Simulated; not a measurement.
Turn this script for the program through its Python package into the input file that the command-line program reads.

Script `energy.py`:
```python
"""Single point of CH3F2ISn in a Gaussian basis."""

import logging
import sys

import dft
import numpy as np

logging.basicConfig(stream=sys.stdout, format="[%(levelname)s] %(message)s")
log = logging.getLogger("dft_job")
log.setLevel(logging.INFO)

BASIS = "def2-SVP"
XC = "B3LYP"

GEOMETRY = """
F    -1.76880    1.48030   -0.46790
Sn   -0.33870    0.81190    0.55510
C     0.34620   -0.98270   -0.37850
F    -0.56990   -1.90050   -0.42170
I     1.05190   -0.55770   -2.35860
H    -0.87400    0.47620    2.18200
H     0.98690    1.99360    0.61020
H     1.25870   -1.37810    0.22370
"""

system = dft.Crystal.molecule()
for line in GEOMETRY.strip().splitlines():
    symbol, *xyz = line.split()
    system = system.atom(symbol, [float(v) for v in xyz])

model = (
    system.calculation()
    .basis(gaussian=BASIS)
    .functional(XC)
    .forces()
)
done = model.run(threads=1)
summary = done.report

log.info(f"E = {summary['free_energy_ev']:.6f} eV = {summary['free_energy_ev'] / 27.211386246:.7f} Ha")
print("converged:", summary["converged"], " doubts:", summary["published_state_doubts"] or "none")

field = summary["mean_field"]
print("<S^2> =", round(abs(field["state"]["spin_squared"]), 4), " relativity:", field["relativity"])
print("passes:", field["passes"])
if "symmetry" in field:
    print("occupied orbitals by irrep:", field["symmetry"]["occupied"])

symbols = [site.symbol for site in system.cartesian_sites]
forces = np.array(summary["forces_ev_ang"])
print("largest force", round(float(np.linalg.norm(forces, axis=1).max()), 4), "eV/A, rms", round(float(np.sqrt((forces ** 2).mean())), 4))

charges = summary["charge_distribution"]
print("dipole moment", round(4.803205 * float(np.linalg.norm(charges["dipole_moment_e_ang"])), 3), "D")
print("Mulliken:", [(s, round(q, 3)) for s, q in zip(symbols, charges["mulliken_charges_e"])])
```

`python energy.py` gives:
```text
[INFO] E = -20450.352312 eV = -751.5365857 Ha
converged: True  doubts: none
<S^2> = 0.0  relativity: none
passes: {'evaluations': 15, 'products': 13}
occupied orbitals by irrep: [{'A': 37}, {'A': 37}]
largest force 3.2362 eV/A, rms 1.184
dipole moment 2.823 D
Mulliken: [('F', -0.418), ('Sn', 0.769), ('C', -0.063), ('F', -0.16), ('I', -0.014), ('H', -0.099), ('H', -0.099), ('H', 0.084)]
```

`input.yaml`:
```yaml
crystal:
  periodic: [false, false, false]
  atoms:
    - { symbol: F, position_ang: [-1.7688, 1.4803, -0.4679] }
    - { symbol: Sn, position_ang: [-0.3387, 0.8119, 0.5551] }
    - { symbol: C, position_ang: [0.3462, -0.9827, -0.3785] }
    - { symbol: F, position_ang: [-0.5699, -1.9005, -0.4217] }
    - { symbol: I, position_ang: [1.0519, -0.5577, -2.3586] }
    - { symbol: H, position_ang: [-0.874, 0.4762, 2.182] }
    - { symbol: H, position_ang: [0.9869, 1.9936, 0.6102] }
    - { symbol: H, position_ang: [1.2587, -1.3781, 0.2237] }
basis:
  gaussian:
    orbitals: def2-SVP
hamiltonian:
  xc: b3lyp
output:
  forces: true
```

Reading the output:
- Total energies depend on the basis set; only differences at equal settings carry meaning.
- The geometry is a force-field or estimated start, not a minimum of this method, and the basis set is short of its limit.
- def2 sets replace the cores of elements past krypton by effective core potentials.
- b3lyp holds the VWN-RPA fit, as in Gaussian; the form of ORCA and Turbomole is b3lyp5.
- Finished in 8.8 s on 1 thread of Intel(R) Xeon(R) Platinum 8259CL CPU @ 2.50GHz (Skylake/Cascade Lake) (shared host), peak memory 0.34 GiB.

(Lines on the test bed's own set-up are left out of the output.)
